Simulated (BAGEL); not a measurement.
**C3H4OSi (SMILES O=CC#C[SiH3]): HF/3-21G (density fitting with qzvpp-jkfit)**

Aim: the energy change on altering one bond length of C3H4OSi at HF/3-21G (density fitting with qzvpp-jkfit), from 2 runs. 

Program for the calculation: BAGEL 1.2.2.

## (1) The system as given

C3H4OSi has 9 atoms, charge 0, and is taken as a singlet. SMILES: `O=CC#C[SiH3]`. Geometry: relaxed at GFN2-xTB.

Bond lengths: O1–C2 1.203 Å, C2–C3 1.428 Å, C3–C4 1.210 Å, C4–Si5 1.855 Å, C2–H6 1.110 Å, Si5–H7 1.462 Å, Si5–H8 1.464 Å, Si5–H9 1.463 Å. Some angles: O1–C2–C3 125.8°, C2–C3–C4 179.6°, C3–C4–Si5 179.7°, O1–C2–H6 121.8°, C3–C2–H6 112.4°, C4–Si5–H7 107.5°, C4–Si5–H8 107.2°, C4–Si5–H9 106.6°, H7–Si5–H8 111.6°, H7–Si5–H9 112.0°.

## (2) The energy at HF/3-21G (density fitting with qzvpp-jkfit)

Contents of hf.json:

```json
{ "bagel" : [

{
  "title" : "molecule",
  "basis" : "3-21g",
  "df_basis" : "qzvpp-jkfit",
  "angstrom" : "true",
  "geometry" : [
    { "atom" : "O", "xyz" : [       3.294500,       0.383470,       0.040330 ] },
    { "atom" : "C", "xyz" : [       2.280410,       0.847760,      -0.409510 ] },
    { "atom" : "C", "xyz" : [       0.960580,       0.359370,      -0.169700 ] },
    { "atom" : "C", "xyz" : [      -0.157070,      -0.060270,       0.028790 ] },
    { "atom" : "Si", "xyz" : [      -1.867720,      -0.706860,       0.342360 ] },
    { "atom" : "H", "xyz" : [       2.288030,       1.733740,      -1.078320 ] },
    { "atom" : "H", "xyz" : [      -1.752600,      -2.136820,       0.624020 ] },
    { "atom" : "H", "xyz" : [      -2.653960,      -0.456330,      -0.866360 ] },
    { "atom" : "H", "xyz" : [      -2.392170,       0.035930,       1.488380 ] }
  ]
},

{ "title" : "hf", "charge" : 0 },

{ "title" : "print", "file" : "orbitals.molden", "orbitals" : "true" }

]}
```

Launch:

```console
$ BAGEL_NUM_THREADS=1 BAGEL hf.json > hf.out
```

Log:

```text
* using 1 threads per process

  ===============================================================
  ===============================================================

  *** Geometry ***

  { "atom" : "O", "xyz" : [      6.225703,      0.724653,      0.076213 ] },
  { "atom" : "C", "xyz" : [      4.309350,      1.602034,     -0.773862 ] },
  { "atom" : "C", "xyz" : [      1.815233,      0.679111,     -0.320687 ] },
  { "atom" : "C", "xyz" : [     -0.296819,     -0.113894,      0.054405 ] },
  { "atom" : "Si", "xyz" : [     -3.529479,     -1.335772,      0.646967 ] },
  { "atom" : "H", "xyz" : [      4.323750,      3.276294,     -2.037729 ] },
  { "atom" : "H", "xyz" : [     -3.311934,     -4.038005,      1.179227 ] },
  { "atom" : "H", "xyz" : [     -5.015258,     -0.862339,     -1.637183 ] },
  { "atom" : "H", "xyz" : [     -4.520546,      0.067898,      2.812631 ] },

  Number of auxiliary basis functions:      502

  Since a DF basis is specified, we compute 2- and 3-index integrals:
    o Being stored without compression. Storage requirement is 0.013 GB

  Number of basis functions:       57
  Number of electrons      :       44

    * METHOD: MOLECULE                             0.17

  *** RHF ***

  === Nuclear Repulsion ===
   170.2843611361

      * DIIS with orbital gradients will be used.

  === RHF iteration (3-21g) ===
      0       -476.88287477          0.02262130           0.05
      1       -476.97571045          0.01773911           0.04
      2       -477.04189043          0.00234769           0.04
      3       -477.04463703          0.00097544           0.04
      4       -477.04503972          0.00042087           0.04
      5       -477.04514459          0.00020111           0.05
      6       -477.04517766          0.00009491           0.04
      7       -477.04518631          0.00002827           0.04
      8       -477.04518706          0.00001611           0.04
      9       -477.04518722          0.00001138           0.04
     10       -477.04518737          0.00000326           0.04
     11       -477.04518738          0.00000142           0.04
     12       -477.04518738          0.00000063           0.04
     13       -477.04518738          0.00000021           0.04
     14       -477.04518738          0.00000009           0.04
     15       -477.04518738          0.00000005           0.05
     16       -477.04518738          0.00000003           0.04
     17       -477.04518738          0.00000001           0.04
    * SCF iteration converged.

    * Permanent dipole moment:
           (    1.255599,    -0.219892,     0.292379) a.u.

    * METHOD: HF                                   0.91

    * METHOD: PRINT                                0.01

  ===============================================================
```

Run time: 1.3 s. Hardware: 1 thread of Arm Neoverse V2, shared host; peak memory 0.091 GiB.

## (3) The distorted shape, same level

Contents of hf.json:

```json
{ "bagel": [

{
  "title": "molecule",
  "basis": "3-21g",
  "df_basis": "qzvpp-jkfit",
  "angstrom": true,
  "geometry": [
    { "atom": "O", "xyz": [    3.373181,    0.272033,   -0.131602 ] },
    { "atom": "C", "xyz": [    2.359091,    0.736323,   -0.581442 ] },
    { "atom": "C", "xyz": [    1.039261,    0.247933,   -0.341632 ] },
    { "atom": "C", "xyz": [   -0.078389,   -0.171707,   -0.143142 ] },
    { "atom": "Si", "xyz": [   -1.789039,   -0.818297,    0.170428 ] },
    { "atom": "H", "xyz": [    2.366711,    1.622303,   -1.250252 ] },
    { "atom": "H", "xyz": [   -1.673919,   -2.248257,    0.452088 ] },
    { "atom": "H", "xyz": [   -2.575279,   -0.567767,   -1.038292 ] },
    { "atom": "H", "xyz": [   -2.392170,    0.035930,    1.488380 ] }
  ]
},
{
  "title": "hf"
},
{
  "title": "print",
  "file": "orbitals.molden",
  "orbitals": true
}

]}
```

Launch:

```console
$ BAGEL_NUM_THREADS=1 BAGEL hf.json > hf.out
```

Log:

```text
* using 1 threads per process

  ===============================================================
  ===============================================================

  *** Geometry ***

  { "atom" : "O", "xyz" : [      6.374388,      0.514068,     -0.248692 ] },
  { "atom" : "C", "xyz" : [      4.458036,      1.391449,     -1.098766 ] },
  { "atom" : "C", "xyz" : [      1.963919,      0.468525,     -0.645591 ] },
  { "atom" : "C", "xyz" : [     -0.148134,     -0.324479,     -0.270499 ] },
  { "atom" : "Si", "xyz" : [     -3.380794,     -1.546357,      0.322062 ] },
  { "atom" : "H", "xyz" : [      4.472436,      3.065708,     -2.362634 ] },
  { "atom" : "H", "xyz" : [     -3.163248,     -4.248590,      0.854323 ] },
  { "atom" : "H", "xyz" : [     -4.866572,     -1.072924,     -1.962088 ] },
  { "atom" : "H", "xyz" : [     -4.520546,      0.067898,      2.812631 ] },

  Number of auxiliary basis functions:      502

  Since a DF basis is specified, we compute 2- and 3-index integrals:
    o Being stored without compression. Storage requirement is 0.013 GB

  Number of basis functions:       57
  Number of electrons      :       44

    * METHOD: MOLECULE                             0.18

  *** RHF ***

  === Nuclear Repulsion ===
   169.4620184823

      * DIIS with orbital gradients will be used.

  === RHF iteration (3-21g) ===
      0       -476.87172374          0.02260089           0.05
      1       -476.96489862          0.01775265           0.05
      2       -477.03125740          0.00234888           0.05
      3       -477.03402754          0.00097969           0.04
      4       -477.03443665          0.00042347           0.05
      5       -477.03454186          0.00020363           0.05
      6       -477.03457575          0.00009637           0.05
      7       -477.03458476          0.00002857           0.04
      8       -477.03458553          0.00001629           0.05
      9       -477.03458570          0.00001154           0.05
     10       -477.03458586          0.00000328           0.04
     11       -477.03458586          0.00000141           0.04
     12       -477.03458587          0.00000064           0.04
     13       -477.03458587          0.00000021           0.05
     14       -477.03458587          0.00000009           0.05
     15       -477.03458587          0.00000005           0.05
     16       -477.03458587          0.00000003           0.05
     17       -477.03458587          0.00000001           0.05
    * SCF iteration converged.

    * Permanent dipole moment:
           (    1.178603,    -0.168431,     0.394103) a.u.

    * METHOD: HF                                   0.94

    * METHOD: PRINT                                0.01

  ===============================================================
```

It took 1.3 s on 1 thread of Arm Neoverse V2, shared host; peak memory 0.091 GiB.

## (4) What came out

At HF/3-21G (density fitting with qzvpp-jkfit):

| quantity | value |
| --- | --- |
| first shape: total energy | -477.04519 Eh |
| first shape: dipole moment | 3.32 D |
| first shape: HOMO energy | -11.19 eV |
| first shape: LUMO energy | 2.09 eV |
| first shape: HOMO–LUMO gap | 13.28 eV |
| distorted shape: total energy | -477.03459 Eh |
| distorted shape: dipole moment | 3.19 D |
| distorted shape: HOMO energy | -11.17 eV |
| distorted shape: LUMO energy | 1.94 eV |
| distorted shape: HOMO–LUMO gap | 13.11 eV |
| energy change with the Si5–H9 bond stretched from 1.463 to 1.682 Å | 0.288 eV |

**Reading.** With the Si5–H9 bond stretched from 1.463 to 1.682 Å the energy rises by 0.29 eV (27.8 kJ/mol). The first shape isn't relaxed at this level, so the change isn't measured from a minimum.
